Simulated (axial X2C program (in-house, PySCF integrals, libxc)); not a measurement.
# All-electron X2C curves of AsO

Aim: find the lowest determinant of AsO, scan the bond at several levels and fit the constants, once spin-free and once with spin–orbit coupling.

Method: all-electron X2C, As dyall-cv3z, O dyall-av3z; program: an in-house X2C program for linear molecules on PySCF integrals.

All values are calculated.

**1. The job**

task.json reads:

```json
{
 "zs": [
  33,
  8
 ],
 "q": 0,
 "bas": [
  "dyall-cv3z",
  "dyall-av3z"
 ],
 "levels": [
  "PBE0",
  "HF",
  "PW91"
 ],
 "cc": true,
 "r0": 1.71,
 "thr": -2.0,
 "nmax": 90,
 "npts": 10,
 "nst": 2,
 "ntry": 6
}
```

Keys: zs atomic numbers; q charge; bas basis sets; levels methods (HF also brings MP2); cc coupled cluster on or off; r0 starting distance in Å; thr threshold in hartree for freezing inner shells (an s shell follows its p shell); nmax most natural virtual spinors; npts points asked for on the curve; nst determinants followed; ntry starts of the search.

Run with:

```sh
$ python so2c.py task.json out
```

Spin-free means the one-electron spin-free X2C Hamiltonian; two-component (2c) means X2C with spin–orbit coupling and atomic mean-field two-electron Coulomb and Gaunt terms. Basis: As dyall-cv3z contracted to [9s9p6d4f1g], O dyall-av3z contracted to [7s6p3d2f]; Gaussian nuclei, density fitting. Masses: As 74.922 u, O 15.995 u.

Notation: σ, π±, δ± give the projection m of an orbital's angular momentum (0, ±1, ±2), α and β its spin, Λ and M_S the sums; ω is the projection of a spinor's total angular momentum and Ω the sum. Logs are in hartree.

The results follow Hamiltonian by Hamiltonian and level by level.

**2. Search for the lowest determinant**

PBE0 moves the distance from 1.710 Å to 1.616 Å and compares determinants there.

Spin-free determinants:

```tsv
ΔE (eV)	state	open shells
0.00	M_S = 1/2, Λ = 1	beyond closed shells: π+α
3.29	M_S = 3/2, Λ = 1	beyond closed shells: 2 × π+α, π+β, 2 × π-α
3.58	M_S = 3/2, Λ = 0	beyond closed shells: σα, π+α, π-α
4.06	M_S = 1/2, Λ = 0	beyond closed shells: σα
4.20	M_S = 1/2, Λ = 0	beyond closed shells: σβ, π+α, π-α
4.48	M_S = 1/2, Λ = 3	beyond closed shells: 2 × π+α, 2 × π+β, π-α
4.48	M_S = 1/2, Λ = 1	beyond closed shells: π+α, 2 × π+β, 2 × π-α
```

Two-component determinants:

| ΔE (eV) | state | open shells |
| --- | --- | --- |
| 0.00 | Ω = 1/2 | excess of +ω over −ω: ω = 1/2 |
| 0.13 | Ω = 3/2 | excess of +ω over −ω: ω = 3/2 |
| 3.34 | Ω = 5/2 | excess of +ω over −ω: ω = -1/2, 2 × ω = 3/2 |
| 3.38 | Ω = 1/2 | excess of +ω over −ω: 2 × ω = -1/2, ω = 3/2 |
| 4.37 | Ω = 3/2 | excess of +ω over −ω: ω = 3/2 |
| 4.53 | Ω = 7/2 | excess of +ω over −ω: ω = 1/2, 2 × ω = 3/2 |
| 4.57 | Ω = 5/2 | excess of +ω over −ω: 2 × ω = 1/2, ω = 3/2 |

**3. PBE0, spin-free**

State followed: M_S = 1/2, Λ = 1 (beyond closed shells: π+α). The scan is laid around 1.616 Å, a first estimate of the minimum, and this SCF restarts from the orbitals of the search.

The SCF at the reference distance of 1.616 Å:

```text
spin-free X2C-1e  PBE0
basis functions 157  fitting functions 872  grid points 5075
iter        total energy     max residual
   1      -2335.763641614     5.65e-06
   2      -2335.763641615     7.94e-06
converged
one-electron -3421.73905415  Coulomb 1092.12492679  exact exchange -22.70051097  xc functional -69.89874566  nuclear repulsion 86.44974238
```

Along the bond, energies from the lowest point:

| R (Å) | E (eV) | μ (D) | HOMO (eV) | LUMO (eV) | iterations |
| --- | --- | --- | --- | --- | --- |
| 1.406 | 1.6275 | -1.77 | -5.08 | -2.97 | 13 |
| 1.471 | 0.6676 | -2.07 | -5.32 | -3.19 | 13 |
| 1.519 | 0.2607 | -2.29 | -5.50 | -3.36 | 12 |
| 1.567 | 0.0532 | -2.49 | -5.67 | -3.52 | 11 |
| 1.616 | 0.0000 | -2.69 | -5.84 | -3.68 | 2 |
| 1.673 | 0.0847 | -2.91 | -6.02 | -3.86 | 14 |
| 1.729 | 0.2848 | -3.12 | -6.20 | -4.03 | 14 |
| 1.802 | 0.6576 | -3.36 | -6.41 | -4.22 | 15 |
| 1.891 | 1.2000 | -3.45 | -6.61 | -4.23 | 19 |
| 2.020 | 1.9383 | -3.28 | -6.82 | -4.01 | 47 |

Dipoles are positive if O is the positive end.

Outer orbitals at the reference distance:

```csv
symmetry,occupied,ε (eV),atomic character
σα,yes,-27.49,"69% O s, 10% As s, 9% As p"
σβ,yes,-27.10,"68% O s, 10% As s, 10% As p"
σα,yes,-16.34,"51% As s, 27% O p, 11% O s"
σβ,yes,-15.49,"48% As s, 31% O p, 11% O s"
π+α,yes,-10.76,"73% O p, 22% As p, 2% As d"
σα,yes,-10.45,"55% O p, 27% As p, 10% As s"
π-α,yes,-10.15,"71% O p, 24% As p, 2% As d"
σβ,yes,-10.10,"51% O p, 28% As p, 13% As s"
π-β,yes,-9.77,"74% O p, 20% As p, 3% As d"
π+β,yes,-9.77,"74% O p, 20% As p, 3% As d"
π+α,yes,-5.84,"63% As p, 21% O p, 8% As d"
π-α,no,-3.68,"61% As p, 22% O p, 8% As d"
π+β,no,-2.81,"64% As p, 20% O p, 8% As d"
π-β,no,-2.81,"64% As p, 20% O p, 8% As d"
σα,no,0.20,"55% As p, 22% As d, 12% O p"
```

PBE0 fields in the half plane through the axis: z from -2.4 to 3.9 Å across, distance from the axis 0.15 to 2.25 Å upwards; As lies at z = 0 and O at z = 1.616 Å; the ELF is damped to zero where the density is low.

log10 density (e/bohr³). Ten even steps from '0' (-5.43 ) to '9' (1.40 ):
```
1122233333332222211100
1223334444333333222110
1233444444444443332210
2234445555554444433211
2334455565555555443221
2344556666666666544321
2344566787667776654321
2345567899777887654322
```

ELF. Ten even steps from ' ' (0.00 ) to '@' (0.88 ):
```
          ::::--::..                        
      ..--++****++--..                      
    ..--++##%%%%##++--..........            
    ::==##%%@@@@%%**==::::------::..        
    ::**%%@@@@%%##**====++******++::..      
  ..--##@@@@##--::::--++##%%@@%%##==::      
  ..==##@@%%::--**--..##@@@@@@@@@@**--..    
  ..==##@@**::%%::%%..##%%....@@@@##--..    
```

Re = 1.612 Å, ωe = 1025 cm⁻¹, Be = 0.4924 cm⁻¹, De = 4.70 eV, μ = -2.67 D.

**4. HF, spin-free**

The SCF at the reference distance of 1.616 Å:

```text
spin-free X2C-1e  HF
basis functions 157  fitting functions 872  grid points 5075
iter        total energy     max residual
   1      -2333.966428877     2.44e-01
   2      -2333.993136076     7.81e-03
   3      -2333.994055145     7.21e-03
   4      -2333.994534583     3.09e-03
   5      -2333.994662876     1.51e-03
   6      -2333.994701395     1.22e-03
   7      -2333.994743876     1.19e-03
   8      -2333.994785434     1.31e-03
   9      -2333.994792433     1.32e-03
  10      -2333.994617951     1.10e-03
  11      -2333.994047793     1.85e-03
  12      -2333.994241396     1.67e-03
  13      -2333.994718759     1.80e-03
  14      -2333.994684908     1.75e-03
  15      -2333.994986673     2.21e-03
  16      -2333.994467347     1.76e-03
  17      -2333.994034515     2.48e-03
  18      -2333.994563903     1.86e-03
  19      -2333.994638644     2.07e-03
  20      -2333.994603271     2.06e-03
  21      -2333.994555256     2.09e-03
  22      -2333.994570668     2.04e-03
  23      -2333.966428877     2.64e-01
  24      -2333.993138305     1.06e-02
  25      -2333.994020979     1.66e-02
  26      -2333.994624316     4.24e-03
  27      -2333.994686712     1.43e-03
  28      -2333.994745814     3.05e-03
  29      -2333.994837996     3.42e-03
  30      -2333.995020651     3.37e-03
  31      -2333.995356536     1.15e-02
  32      -2333.996039020     8.24e-03
  33      -2333.999572487     7.47e-03
  34      -2334.000427851     7.15e-03
  35      -2334.000797144     5.08e-03
  36      -2334.001150828     1.34e-03
  37      -2334.001174291     3.60e-04
  38      -2334.001177749     1.38e-04
  39      -2334.001178171     7.68e-05
  40      -2334.001178328     3.62e-05
  41      -2334.001178357     1.67e-05
  42      -2334.001178364     8.03e-06
  43      -2334.001178365     3.36e-06
  44      -2334.001178365     7.21e-07
converged
one-electron -3421.82944766  Coulomb 1092.37217943  exact exchange -90.99365251  xc functional 0.00000000  nuclear repulsion 86.44974238
```

No constants are quoted: the solution changes its character somewhere along the scan, so the fit is set aside.

**5. PW91, spin-free**

Output at 1.616 Å:

```text
spin-free X2C-1e  PW91
basis functions 157  fitting functions 872  grid points 5075
iter        total energy     max residual
   1      -2336.295543167     7.75e-02
   2      -2336.298068109     1.64e-02
   3      -2336.262066896     6.76e-02
   4      -2336.299953897     6.12e-03
   5      -2336.300258981     2.03e-03
   6      -2336.300288922     5.20e-04
   7      -2336.300290935     5.21e-05
   8      -2336.300290958     7.29e-06
   9      -2336.300290962     6.43e-06
  10      -2336.300290962     2.06e-06
converged
one-electron -3421.68475681  Coulomb 1092.05091556  exact exchange 0.00000000  xc functional -93.11619209  nuclear repulsion 86.44974238
```

Re = 1.639 Å, ωe = 949 cm⁻¹, ωexe = 4.03 cm⁻¹, Be = 0.4764 cm⁻¹, De = 5.52 eV, μ = -2.51 D.

**6. MP2 and beyond, spin-free**

Correlated methods: 11 electrons correlated (frozen shells, counted by type: As 3 s, 2 p, 1 d; O 1 s), 231 virtual spinors in MP2, 90 natural virtuals in coupled cluster.

Output of the correlated part at 1.616 Å:

```text
correlated 11  virtual 231  natural virtual 90  E(MP2) -0.327712739  MP2 remainder -0.012167979
iter   CCSD correlation   residual
   1     -0.318624384   1.63e-01
   2     -0.332496553   9.43e-02
   3     -0.344091235   6.67e-02
   4     -0.350967861   4.05e-02
   5     -0.353332070   1.76e-02
   6     -0.354354619   7.72e-03
   7     -0.354489511   3.00e-03
   8     -0.354552404   1.50e-03
   9     -0.354491320   7.55e-04
  10     -0.354520176   3.65e-04
  11     -0.354514138   1.59e-04
  12     -0.354514567   8.72e-05
  13     -0.354511526   4.70e-05
  14     -0.354509700   2.04e-05
  15     -0.354509227   7.53e-06
  16     -0.354509041   2.95e-06
  17     -0.354508960   1.42e-06
  18     -0.354508957   6.94e-07
(T) -0.017941689  T1 0.1287  D1 0.3477  max T2 0.114
```

T1 in the output is the amplitude norm over the root of the electron number; divide by √2 for the Lee–Taylor value.

MP2: No constants are quoted: the reference changes its character somewhere along the scan, so the fit is set aside.

CCSD: No constants are quoted: the reference changes its character somewhere along the scan, so the fit is set aside.

CCSD(T): No constants are quoted: the reference changes its character somewhere along the scan, so the fit is set aside.

**7. The spin-free curves together**

Energy (eV) of the followed determinant, spin-free, from each level's lowest point:

| R (Å) | PBE0 | HF (jumps) | MP2 (its reference jumps) | CCSD (its reference jumps) | CCSD(T) (its reference jumps) | PW91 |
| --- | --- | --- | --- | --- | --- | --- |
| 1.406 | 1.627 | 1.449 | 1.524 | n/a | n/a | 1.882 |
| 1.471 | 0.668 | 0.597 | 0.471 | 0.653 | 0.684 | 0.848 |
| 1.519 | 0.261 | 0.279 | 0.000 | 0.226 | 0.228 | 0.382 |
| 1.567 | 0.053 | 0.141 | 0.353 | 0.031 | 0.034 | 0.115 |
| 1.616 | 0.000 | 0.042 | 0.772 | 0.000 | 0.000 | 0.000 |
| 1.673 | 0.085 | 0.000 | 1.049 | 0.101 | 0.091 | 0.012 |
| 1.729 | 0.285 | 0.030 | 1.270 | 0.308 | 0.293 | 0.140 |
| 1.802 | 0.658 | 0.153 | 1.537 | 0.665 | 0.658 | 0.422 |
| 1.891 | 1.200 | 0.390 | 1.869 | n/a | n/a | 0.880 |
| 2.020 | 1.938 | 0.809 | 2.428 | n/a | n/a | 1.650 |

(Continued in part 2 of 2.)

Timing: 12 timed runs behind this (inputs of 2 atoms) needed 2.4 to 49 s of wall time each (median 4.9 s), on one thread of Intel Xeon at 2.3 GHz. The hosts were shared with other jobs.
